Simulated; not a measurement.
# AlBrFH5N2: two geometries relaxed

Aim: relax the geometries before and after the reaction (ligand exchange), and see whether they are two minima and how far apart in energy. Meant to form: Al1–Br9, H10–N2; to break: Al1–N2, H10–Br9. The start is a guess near the saddle point, from which both ends are pulled out.

Program: an electronic-structure code. Level of theory: RKS PBE-D4/def2-SVP. These are calculated values, not measurements.

### 1 Starting point

Bond lengths: Al1–N2 2.270 Å, N2–H3 1.060 Å, N2–H4 1.060 Å, Al1–N5 1.920 Å, N5–H6 1.060 Å, N5–H7 1.060 Å, Al1–F8 1.690 Å, Al1–Br9 2.710 Å, Br9–H10 1.779 Å. Angles: Al1–N2–H3 120.0°, Al1–N2–H4 120.0°, H3–N2–H4 120.0°, N2–Al1–N5 120.0°, N2–Al1–F8 120.0°, N2–Al1–Br9 71.6°, N5–Al1–F8 120.0°, N5–Al1–Br9 88.6°, F8–Al1–Br9 109.9°, Al1–N5–H6 120.0°, Al1–N5–H7 120.0°, H6–N5–H7 120.0°, Al1–Br9–H10 61.8°.

Structure file:

```xyz
10

Al    0.0000    0.0000    0.0000
N     0.0000    0.0000    2.2700
H    -0.8770   -0.2713    2.8000
H     0.8770    0.2713    2.8000
N     1.6627    0.0000   -0.9600
H     2.1293   -0.9179   -1.2118
H     2.1141    0.9179   -1.2382
F    -1.4635    0.0000   -0.8450
Br    0.5700   -2.5078    0.8545
H     0.2838   -1.2487    2.0782
```

### 2 Pulling towards end A

Springs on the bonds that form and break draw the guess towards this end; the thresholds are loose.

Input file input.yaml:

```yaml
crystal:
  periodic: [false, false, false]
  atoms:
    - { symbol: Al, position_ang: [0.0, 0.0, 0.0] }
    - { symbol: "N", position_ang: [0.0, 0.0, 2.27] }
    - { symbol: H, position_ang: [-0.877, -0.2713, 2.8] }
    - { symbol: H, position_ang: [0.877, 0.2713, 2.8] }
    - { symbol: "N", position_ang: [1.6627, 0.0, -0.96] }
    - { symbol: H, position_ang: [2.1293, -0.9179, -1.2118] }
    - { symbol: H, position_ang: [2.1141, 0.9179, -1.2382] }
    - { symbol: F, position_ang: [-1.4635, 0.0, -0.845] }
    - { symbol: Br, position_ang: [0.57, -2.5078, 0.8545] }
    - { symbol: H, position_ang: [0.2838, -1.2487, 2.0782] }
basis:
  gaussian: { orbitals: def2-SVP }
hamiltonian:
  xc: pbe
  dispersion: d4
relax:
  f_tol: 0.15
  max_steps: 25
  restrain:
    - { distance: [0, 8], at: 3.61, k: 30.0 }
    - { distance: [9, 1], at: 2.26, k: 30.0 }
    - { distance: [0, 1], at: 1.92, k: 30.0 }
    - { distance: [9, 8], at: 1.55, k: 30.0 }
```

Command:

```
dft run input.yaml --threads 4 --pin off --max-ram 5120MiB --backend cpu --events-out ev --progress --plain --runs-dir out
```

Standard output, shortened:

```text
Warning: RAYON_NUM_THREADS=4 ignored (pool sized by the plan → 4); use --threads N
[...]
Functional definition: PBE
[...]
1320 factors; their error is unknown
[...]
mean field -82389.52294389 eV, -3027.7591225634 hartree, gradient 2.7e-5 eV, S^2 0.000000; 0 other end points of the search recorded, 0 dependent functions left out
[...]
reference -82389.52298687 eV, -3027.7591241431 hartree; 38, 38 occupied and 79, 79 virtual orbitals, 1320 factors
relax step   1: F+E_penalty+E_count = -82389.73392086 eV  Δ(F+E_penalty+E_count) = +0.000e0 eV  max|allowed force component| = 2.479e0 eV/Å  E_restraint = 28.74699331 eV  max|allowed force component, restraints' pulls added| = 3.055e1 eV/Å  Δτ_max = 0.0000 Å  (29 SCF iters, accepted)
[...]
relax step   3: F+E_penalty+E_count = -82388.82829033 eV  Δ(F+E_penalty+E_count) = +2.188e-1 eV  max|allowed force component| = 2.292e0 eV/Å  E_restraint = 3.50173894 eV  max|allowed force component, restraints' pulls added| = 1.035e1 eV/Å  Δτ_max = 0.1949 Å  (36 SCF iters, accepted)
[...]
relax step   5: F+E_penalty+E_count = -82389.98248321 eV  Δ(F+E_penalty+E_count) = -6.260e-1 eV  max|allowed force component| = 1.112e0 eV/Å  E_restraint = 0.03941714 eV  max|allowed force component, restraints' pulls added| = 1.413e0 eV/Å  Δτ_max = 0.1945 Å  (35 SCF iters, accepted)
[...]
relax step   7: F+E_penalty+E_count = -82390.18431594 eV  Δ(F+E_penalty+E_count) = -7.929e-2 eV  max|allowed force component| = 1.102e0 eV/Å  E_restraint = 0.04705385 eV  max|allowed force component, restraints' pulls added| = 5.999e-1 eV/Å  Δτ_max = 0.2000 Å  (28 SCF iters, accepted)
[...]
relax step   9: F+E_penalty+E_count = -82390.25002000 eV  Δ(F+E_penalty+E_count) = -2.709e-2 eV  max|allowed force component| = 1.582e0 eV/Å  E_restraint = 0.05140708 eV  max|allowed force component, restraints' pulls added| = 2.332e-1 eV/Å  Δτ_max = 0.1997 Å  (34 SCF iters, accepted)
[...]
relax step  10: F+E_penalty+E_count = -82390.28200155 eV  Δ(F+E_penalty+E_count) = -3.198e-2 eV  max|allowed force component| = 1.439e0 eV/Å  E_restraint = 0.04745013 eV  max|allowed force component, restraints' pulls added| = 2.704e-1 eV/Å  Δτ_max = 0.1996 Å  (28 SCF iters, accepted)
[...]
relax step  11: F+E_penalty+E_count = -82390.28510488 eV  Δ(F+E_penalty+E_count) = -3.103e-3 eV  max|allowed force component| = 1.383e0 eV/Å  E_restraint = 0.04513133 eV  max|allowed force component, restraints' pulls added| = 1.008e0 eV/Å  Δτ_max = 0.1977 Å  (28 SCF iters, accepted)
  distance Al 0 - Br 8 = 3.6113 Å
  distance H 9 - N 1 = 2.2450 Å
```

### 3 The output, continued: pulled along the bonds that form and break, towards end A

The log, continued:

```text
  distance Al 0 - N 1 = 1.8762 Å
  distance H 9 - Br 8 = 1.5206 Å
these checks for a lower state are left out or cut short: starts, cluster_reference, orbital_swaps, neighbouring_geometries, increment
1320 factors; their error is unknown
mean field evaluation 96: about -82390.2464 eV, gradient 3.1e-1 eV
mean field -82390.14561967 eV, -3027.7820054764 hartree, gradient 1.1e-5 eV, S^2 0.000000; 0 other end points of the search recorded, 0 dependent functions left out
the calculation of the forces begins
reference -82390.14566285 eV, -3027.7820070634 hartree; 38, 38 occupied and 79, 79 virtual orbitals, 1320 factors
relax step  12: F+E_penalty+E_count = -82390.34535344 eV  Δ(F+E_penalty+E_count) = -6.025e-2 eV  max|allowed force component| = 1.383e0 eV/Å  E_restraint = 0.04938294 eV  max|allowed force component, restraints' pulls added| = 2.017e-1 eV/Å  Δτ_max = 0.2000 Å  (28 SCF iters, accepted)
  distance Al 0 - Br 8 = 3.6089 Å
  distance H 9 - N 1 = 2.2444 Å
  distance Al 0 - N 1 = 1.8748 Å
  distance H 9 - Br 8 = 1.5183 Å
these checks for a lower state are left out or cut short: starts, cluster_reference, orbital_swaps, neighbouring_geometries, increment
1320 factors; their error is unknown
mean field -82390.15836667 eV, -3027.7824739199 hartree, gradient 8.2e-6 eV, S^2 0.000000; 0 other end points of the search recorded, 0 dependent functions left out
the calculation of the forces begins
reference -82390.15841013 eV, -3027.7824755171 hartree; 38, 38 occupied and 79, 79 virtual orbitals, 1320 factors
relax step  13: F+E_penalty+E_count = -82390.35783314 eV  Δ(F+E_penalty+E_count) = -1.248e-2 eV  max|allowed force component| = 1.381e0 eV/Å  E_restraint = 0.04890110 eV  max|allowed force component, restraints' pulls added| = 7.020e-2 eV/Å  Δτ_max = 0.2000 Å  (28 SCF iters, accepted)
  distance Al 0 - Br 8 = 3.6092 Å
  distance H 9 - N 1 = 2.2441 Å
  distance Al 0 - N 1 = 1.8759 Å
  distance H 9 - Br 8 = 1.5174 Å
these checks for a lower state are left out or cut short: starts, cluster_reference, orbital_swaps, neighbouring_geometries, increment
1320 factors; their error is unknown
mean field -82390.15493813 eV, -3027.7823479236 hartree, gradient 1.7e-5 eV, S^2 0.000000; 0 other end points of the search recorded, 0 dependent functions left out
the calculation of the forces begins
reference -82390.15498179 eV, -3027.7823495279 hartree; 38, 38 occupied and 79, 79 virtual orbitals, 1320 factors
relax step  14: F+E_penalty+E_count = -82390.35261015 eV  Δ(F+E_penalty+E_count) = +5.223e-3 eV  max|allowed force component| = 1.366e0 eV/Å  E_restraint = 0.04643192 eV  max|allowed force component, restraints' pulls added| = 7.068e-1 eV/Å  Δτ_max = 0.1976 Å  (28 SCF iters, rejected (line search))
  distance Al 0 - Br 8 = 3.6128 Å
  distance H 9 - N 1 = 2.2469 Å
  distance Al 0 - N 1 = 1.8766 Å
  distance H 9 - Br 8 = 1.5179 Å
these checks for a lower state are left out or cut short: starts, cluster_reference, orbital_swaps, neighbouring_geometries, increment
1320 factors; their error is unknown
mean field -82390.16576343 eV, -3027.7827457460 hartree, gradient 2.4e-5 eV, S^2 0.000000; 0 other end points of the search recorded, 0 dependent functions left out
the calculation of the forces begins
reference -82390.16580693 eV, -3027.7827473444 hartree; 38, 38 occupied and 79, 79 virtual orbitals, 1320 factors
relax step  15: F+E_penalty+E_count = -82390.36353362 eV  Δ(F+E_penalty+E_count) = -5.700e-3 eV  max|allowed force component| = 1.375e0 eV/Å  E_restraint = 0.04811311 eV  max|allowed force component, restraints' pulls added| = 7.619e-2 eV/Å  Δτ_max = 0.0984 Å  (28 SCF iters, accepted)
  distance Al 0 - Br 8 = 3.6112 Å
  distance H 9 - N 1 = 2.2453 Å
  distance Al 0 - N 1 = 1.8763 Å
  distance H 9 - Br 8 = 1.5172 Å
these checks for a lower state are left out or cut short: starts, cluster_reference, orbital_swaps, neighbouring_geometries, increment
1320 factors; their error is unknown
mean field evaluation 128: about -82390.1700 eV, gradient 2.5e-5 eV
mean field -82390.16996526 eV, -3027.7829001601 hartree, gradient 2.5e-5 eV, S^2 0.000000; 0 other end points of the search recorded, 0 dependent functions left out
the calculation of the forces begins
reference -82390.17000881 eV, -3027.7829017609 hartree; 38, 38 occupied and 79, 79 virtual orbitals, 1320 factors
relax step  16: F+E_penalty+E_count = -82390.36655889 eV  Δ(F+E_penalty+E_count) = -3.025e-3 eV  max|allowed force component| = 1.345e0 eV/Å  E_restraint = 0.04700502 eV  max|allowed force component, restraints' pulls added| = 1.142e-1 eV/Å  Δτ_max = 0.0953 Å  (28 SCF iters, accepted)
  distance Al 0 - Br 8 = 3.6106 Å
  distance H 9 - N 1 = 2.2457 Å
  distance Al 0 - N 1 = 1.8762 Å
  distance H 9 - Br 8 = 1.5181 Å
these checks for a lower state are left out or cut short: starts, cluster_reference, orbital_swaps, neighbouring_geometries, increment
1320 factors; their error is unknown
mean field -82390.17242662 eV, -3027.7829906137 hartree, gradient 1.2e-5 eV, S^2 0.000000; 0 other end points of the search recorded, 0 dependent functions left out
the calculation of the forces begins
reference -82390.17247029 eV, -3027.7829922186 hartree; 38, 38 occupied and 79, 79 virtual orbitals, 1320 factors
relax step  17: F+E_penalty+E_count = -82390.36805372 eV  Δ(F+E_penalty+E_count) = -1.495e-3 eV  max|allowed force component| = 1.343e0 eV/Å  E_restraint = 0.04520795 eV  max|allowed force component, restraints' pulls added| = 4.053e-1 eV/Å  Δτ_max = 0.1494 Å  (28 SCF iters, accepted)
  distance Al 0 - Br 8 = 3.6107 Å
  distance H 9 - N 1 = 2.2465 Å
  distance Al 0 - N 1 = 1.8763 Å
  distance H 9 - Br 8 = 1.5196 Å
these checks for a lower state are left out or cut short: starts, cluster_reference, orbital_swaps, neighbouring_geometries, increment
1320 factors; their error is unknown
mean field -82390.17963502 eV, -3027.7832555176 hartree, gradient 2.3e-5 eV, S^2 0.000000; 0 other end points of the search recorded, 0 dependent functions left out
the calculation of the forces begins
reference -82390.17967874 eV, -3027.7832571240 hartree; 38, 38 occupied and 79, 79 virtual orbitals, 1320 factors
relax step  18: F+E_penalty+E_count = -82390.37444370 eV  Δ(F+E_penalty+E_count) = -6.390e-3 eV  max|allowed force component| = 1.365e0 eV/Å  E_restraint = 0.04649688 eV  max|allowed force component, restraints' pulls added| = 2.142e-1 eV/Å  Δτ_max = 0.0597 Å  (28 SCF iters, accepted)
  distance Al 0 - Br 8 = 3.6094 Å
  distance H 9 - N 1 = 2.2448 Å
  distance Al 0 - N 1 = 1.8765 Å
  distance H 9 - Br 8 = 1.5188 Å
these checks for a lower state are left out or cut short: starts, cluster_reference, orbital_swaps, neighbouring_geometries, increment
1320 factors; their error is unknown
mean field -82390.18463714 eV, -3027.7834393418 hartree, gradient 9.4e-6 eV, S^2 0.000000; 0 other end points of the search recorded, 0 dependent functions left out
the calculation of the forces begins
reference -82390.18468082 eV, -3027.7834409470 hartree; 38, 38 occupied and 79, 79 virtual orbitals, 1320 factors
relax step  19: F+E_penalty+E_count = -82390.37853416 eV  Δ(F+E_penalty+E_count) = -4.090e-3 eV  max|allowed force component| = 1.349e0 eV/Å  E_restraint = 0.04532161 eV  max|allowed force component, restraints' pulls added| = 1.478e-1 eV/Å  Δτ_max = 0.1401 Å  (29 SCF iters, accepted)
  distance Al 0 - Br 8 = 3.6106 Å
  distance H 9 - N 1 = 2.2453 Å
  distance Al 0 - N 1 = 1.8768 Å
  distance H 9 - Br 8 = 1.5194 Å
1320 factors; their error is unknown
mean field evaluation 160: about -82390.2878 eV, gradient 3.4e-1 eV
mean field -82390.18463714 eV, -3027.7834393418 hartree, gradient 1.0e-5 eV, S^2 0.000000; 1 other end points of the search recorded, 0 dependent functions left out
the calculation of the forces begins
reference -82390.18468082 eV, -3027.7834409470 hartree; 38, 38 occupied and 79, 79 virtual orbitals, 1320 factors
Total energy: -82390.37857784 eV, -3027.7905665313 hartree
Atom 0 at     0.108460     0.138014     0.151924 Å, force     0.005664    -0.081473     1.299445 eV/Å
Atom 1 at     0.091780     0.090928     2.028023 Å, force     0.061461    -0.419963    -1.349206 eV/Å
Atom 2 at    -0.777028     0.227851     2.551224 Å, force    -0.006035     0.011425    -0.006451 eV/Å
Atom 3 at     0.892848     0.379649     2.595550 Å, force    -0.006318    -0.005641    -0.000214 eV/Å
Atom 4 at     1.611080     0.337137    -0.769611 Å, force    -0.084483    -0.052014     0.059851 eV/Å
Atom 5 at     2.543307     0.170100    -0.385189 Å, force    -0.005522     0.035749    -0.022802 eV/Å
Atom 6 at     1.638771     0.286923    -1.789952 Å, force     0.021899     0.000686    -0.004834 eV/Å
Atom 7 at    -1.389464     0.129752    -0.603908 Å, force     0.047134     0.003329     0.011608 eV/Å
Atom 8 at     0.340501    -3.376486     0.946146 Å, force    -0.077568     0.877173     0.578042 eV/Å
Atom 9 at     0.236145    -2.140369     1.823495 Å, force     0.043768    -0.369272    -0.565440 eV/Å
Dipole moment:     0.435901     0.378298     0.273004 e Å
```

Run time: 27 s. Hardware: 4 threads of Arm Neoverse V1, shared host; peak memory 0.17 GiB.

Step by step:

```tsv
step	energy from step 1 (eV)	largest force component (eV/Å)
1	0.0000	2.4794
2	0.6868	2.3654
3	0.9056	2.2919
4	0.3775	2.0554
5	-0.2486	1.1125
6	-0.3711	1.2946
7	-0.4504	1.1020
8	-0.4890	1.3619
9	-0.5161	1.5816
10	-0.5481	1.4394
11	-0.5512	1.3832
12	-0.6114	1.3826
13	-0.6239	1.3807
14x	-0.6187	1.3658
15	-0.6296	1.3750
16	-0.6326	1.3451
17	-0.6341	1.3428
18	-0.6405	1.3650
19	-0.6446	1.3492
```

Step 1 is the start. 1 step was tried and not accepted (14; marked x where the table lists them). Energies and forces in the table leave out the springs, which the log lists apart; the run stops on the force with the springs' pull added.

After: Bond lengths: Al1–N2 1.877 Å, N2–H3 1.023 Å, N2–H4 1.023 Å, Al1–N5 1.774 Å, N5–H6 1.022 Å, N5–H7 1.022 Å, Al1–F8 1.678 Å, Br9–H10 1.519 Å. Angles: Al1–N2–H3 121.0°, Al1–N2–H4 122.7°, H3–N2–H4 110.1°, N2–Al1–N5 122.0°, N2–Al1–F8 116.2°, N5–Al1–F8 121.5°, Al1–N5–H6 124.0°, Al1–N5–H7 122.4°, H6–N5–H7 110.0°.

Pairs that crossed the distance rule for bonds on the way: moved apart Al1–Br9.

### 4 End point A

It starts where the restrained run ended.

Input file input.yaml:

```yaml
crystal:
  periodic: [false, false, false]
  atoms:
    - { symbol: Al, position_ang: [0.10846, 0.138014, 0.151924] }
    - { symbol: "N", position_ang: [0.09178, 0.090928, 2.028023] }
    - { symbol: H, position_ang: [-0.777028, 0.227851, 2.551224] }
    - { symbol: H, position_ang: [0.892848, 0.379649, 2.59555] }
    - { symbol: "N", position_ang: [1.61108, 0.337137, -0.769611] }
    - { symbol: H, position_ang: [2.543307, 0.1701, -0.385189] }
    - { symbol: H, position_ang: [1.638771, 0.286923, -1.789952] }
    - { symbol: F, position_ang: [-1.389464, 0.129752, -0.603908] }
    - { symbol: Br, position_ang: [0.340501, -3.376486, 0.946146] }
    - { symbol: H, position_ang: [0.236145, -2.140369, 1.823495] }
basis:
  gaussian: { orbitals: def2-SVP }
hamiltonian:
  xc: pbe
  dispersion: d4
relax:
  f_tol: 0.03
  max_steps: 50
```

Command:

```
dft run input.yaml --threads 4 --pin off --max-ram 5120MiB --backend cpu --events-out ev --progress --plain --runs-dir out
```

Standard output, shortened:

```text
Warning: RAYON_NUM_THREADS=4 ignored (pool sized by the plan → 4); use --threads N
[...]
[... 1 set-up line as earlier in the session ...]
[...]
1320 factors; their error is unknown
[...]
mean field -82390.18463089 eV, -3027.7834391123 hartree, gradient 6.4e-5 eV, S^2 0.000000; 0 other end points of the search recorded, 0 dependent functions left out
[...]
reference -82390.18467443 eV, -3027.7834407122 hartree; 38, 38 occupied and 79, 79 virtual orbitals, 1320 factors
relax step   1: F+E_penalty+E_count = -82390.37852792 eV  Δ(F+E_penalty+E_count) = +0.000e0 eV  max|allowed force component| = 1.349e0 eV/Å  Δτ_max = 0.0000 Å  (28 SCF iters, accepted)
[...]
relax step   5: F+E_penalty+E_count = -82391.18143456 eV  Δ(F+E_penalty+E_count) = -3.156e-1 eV  max|allowed force component| = 1.694e0 eV/Å  Δτ_max = 0.1226 Å  (29 SCF iters, accepted)
[...]
Total energy: -82392.43713649 eV, -3027.8662171662 hartree
Atom 0 at     0.213674    -0.731513     0.050241 Å, force    -0.002608    -0.001851     0.000237 eV/Å
Atom 1 at     0.077437    -0.225811     2.023328 Å, force    -0.001352     0.000116     0.004216 eV/Å
Atom 2 at    -0.816283     0.249034     2.215710 Å, force     0.002562    -0.002404    -0.000856 eV/Å
Atom 3 at     0.847976     0.413753     2.265292 Å, force    -0.000022     0.000064    -0.000921 eV/Å
Atom 4 at     1.677046     0.145534    -0.532824 Å, force    -0.001514     0.004764     0.001926 eV/Å
Atom 5 at     2.493900    -0.375523    -0.863280 Å, force    -0.001592    -0.002469    -0.000209 eV/Å
Atom 6 at     1.569963     0.975460    -1.123758 Å, force     0.003629    -0.000722    -0.000638 eV/Å
Atom 7 at    -1.306297    -0.125378    -0.399817 Å, force    -0.000538    -0.000245    -0.000571 eV/Å
Atom 8 at     0.399752    -3.024555     0.284665 Å, force     0.001134     0.000172    -0.000418 eV/Å
Atom 9 at     0.139231    -1.057503     2.628145 Å, force     0.000302     0.002576    -0.002767 eV/Å
Dipole moment:     0.253502     0.623722     0.889807 e Å
```

It took 29 s on 4 threads of Arm Neoverse V1, shared host; peak memory 0.17 GiB.

The steps of the relaxation:

```tsv
step	energy from step 1 (eV)	largest force component (eV/Å)
1	0.0000	1.3491
2	-0.1990	0.5517
3	-0.3035	1.0164
4	-0.4873	1.4887
5	-0.8029	1.6939
6	-1.3106	1.6502
7	-1.6326	1.1255
8	-1.8474	0.6458
9	-1.9680	0.5298
10	-2.0336	0.1735
11x	-2.0259	1.1037
12	-2.0429	0.0784
13	-2.0491	0.2145
14	-2.0531	0.1077
15	-2.0543	0.0861
16	-2.0574	0.0414
17	-2.0581	0.0676
18	-2.0584	0.0314
19	-2.0586	0.0048
```

Step 1 is the start. 1 step was tried and not accepted (11; marked x where the table lists them).

After: Bond lengths: Al1–N2 2.041 Å, N2–H3 1.030 Å, N2–H4 1.030 Å, Al1–N5 1.803 Å, N5–H6 1.024 Å, N5–H7 1.024 Å, Al1–F8 1.697 Å, Al1–Br9 2.312 Å, N2–H10 1.030 Å. Angles (14 of 15 angles, heavy atoms first): N2–Al1–N5 104.3°, N2–Al1–F8 96.2°, N2–Al1–Br9 98.8°, N5–Al1–F8 117.9°, N5–Al1–Br9 116.7°, F8–Al1–Br9 116.9°, Al1–N2–H3 110.6°, Al1–N2–H4 109.3°, Al1–N2–H10 111.3°, Al1–N5–H6 120.3°, Al1–N5–H7 119.7°, H3–N2–H4 108.6°, H3–N2–H10 108.3°, H4–N2–H10 108.6°.

Pairs that crossed the distance rule for bonds on the way: came closer Al1–Br9, N2–H10; moved apart Br9–H10.

[end of part 1 of 2]
